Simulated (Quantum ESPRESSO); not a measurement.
A calculation with Quantum ESPRESSO 7.5 of CuF (ASE script, structure typed inline):

File run.py:

```python
import numpy as np
from ase.calculators.espresso import Espresso, EspressoProfile
from ase import Atoms

atoms = Atoms(['Cu', 'F'],
              cell=[[2.47100655, 0.0, 0.0], [0.0, 2.47100655, 0.0], [0.0, 0.0, 3.41650139]],
              scaled_positions=[[0.0, 0.0, 0.0], [0.5, 0.5, 0.5]],
              pbc=True)

input_data = {
    'control': {'calculation': 'scf', 'prefix': 'pwscf', 'outdir': './tmp', 'tprnfor': True, 'tstress': True, 'disk_io': 'nowf'},
    'system': {'ecutwfc': 55.0, 'ecutrho': 440.0, 'nbnd': 15, 'occupations': 'smearing', 'smearing': 'fd', 'degauss': 0.00367493},
    'electrons': {'conv_thr': 4e-10, 'electron_maxstep': 120, 'mixing_beta': 0.5},
}
pseudopotentials = {'F': 'f_pbe_v1.4.uspp.F.UPF', 'Cu': 'Cu.paw.z_11.ld1.psl.v1.0.0-low.upf'}
profile = EspressoProfile(command='pw.x', pseudo_dir='pseudo')
dft = Espresso(profile=profile, input_data=input_data, pseudopotentials=pseudopotentials, kpts=(11, 11, 8), koffset=(0, 0, 0))
atoms.calc = dft

print(f'energy {atoms.get_potential_energy():.8f} eV')
print('forces (eV/A)')
print(np.round(atoms.get_forces(), 6))
print('stress (eV/A^3, Voigt)')
print(np.round(atoms.get_stress(), 8))
print(f'Fermi level {dft.get_fermi_level():.4f} eV')
```

Potentials or basis: SSSP 1.3 efficiency PBE.

Run with:

```console
$ OMP_NUM_THREADS=1 python run.py
```

The cell was built by a generator and needn't be a form met in nature.

Task: Write the same calculation in another form: native input, structure typed inline.

Result: As run:

The input pw.in:

```
&CONTROL
  calculation = 'scf'
  prefix = 'pwscf'
  outdir = './tmp'
  pseudo_dir = './pseudo'
  tprnfor = .true.
  tstress = .true.
  disk_io = 'low'
/
&SYSTEM
  ibrav = 0
  celldm(1) = 8
  nat = 2
  ntyp = 2
  ecutwfc = 55
  ecutrho = 440
  nbnd = 15
  occupations = 'smearing'
  smearing = 'fd'
  degauss = 0.00367493
/
&ELECTRONS
  conv_thr = 4d-10
  electron_maxstep = 120
  mixing_beta = 0.5
/
ATOMIC_SPECIES
Cu    63.5460 Cu.paw.z_11.ld1.psl.v1.0.0-low.upf
F     18.9984 f_pbe_v1.4.uspp.F.UPF
CELL_PARAMETERS alat
  0.5836907039570   0.0000000000000   0.0000000000000
  0.0000000000000   0.5836907039570   0.0000000000000
  0.0000000000000   0.0000000000000   0.8070314914379
ATOMIC_POSITIONS crystal
Cu     0.0000000000    0.0000000000    0.0000000000
F      0.5000000000    0.5000000000    0.5000000000
K_POINTS automatic
11 11 8 0 0 0
```

The input pp_density.in:

```
&INPUTPP
  prefix = 'pwscf'
  outdir = './tmp'
  filplot = 'density.dat'
  plot_num = 0
/
&PLOT
  nfile = 1
  filepp(1) = 'density.dat'
  iflag = 3
  output_format = 6
  fileout = 'density.cube'
/
```

pp_potential.in

```
&INPUTPP
  prefix = 'pwscf'
  outdir = './tmp'
  filplot = 'potential.dat'
  plot_num = 11
/
&PLOT
  nfile = 1
  filepp(1) = 'potential.dat'
  iflag = 3
  output_format = 6
  fileout = 'potential.cube'
/
```

Potentials or basis: SSSP 1.3 efficiency PBE.

The run is started by

```console
$ OMP_NUM_THREADS=1 pw.x -in pw.in > pw.out
$ OMP_NUM_THREADS=1 pp.x -in pp_density.in > pp_density.out
$ OMP_NUM_THREADS=1 pp.x -in pp_potential.in > pp_potential.out
```

Both were run:

|  | ASE script, structure typed inline | native input, structure typed inline |
| --- | --- | --- |
| Pressure | 4.1 GPa | 4.1 GPa |
| Band gap on the k mesh | none (metal or under the smearing width) | none (metal or under the smearing width) |

Keys that steer only the numerical path or the files written may differ.

Caveat: the run has no spin polarisation; semilocal functionals often make such compounds metallic where correlation or magnetic order opens a gap, which also shifts bond lengths.

Of two timed runs behind this (PBE single point; inputs of 2 atoms), the shorter needed 28 s of wall time and the longer 29 s, on one thread of Arm Neoverse V1. The hosts were shared with other jobs, which can slow a run.
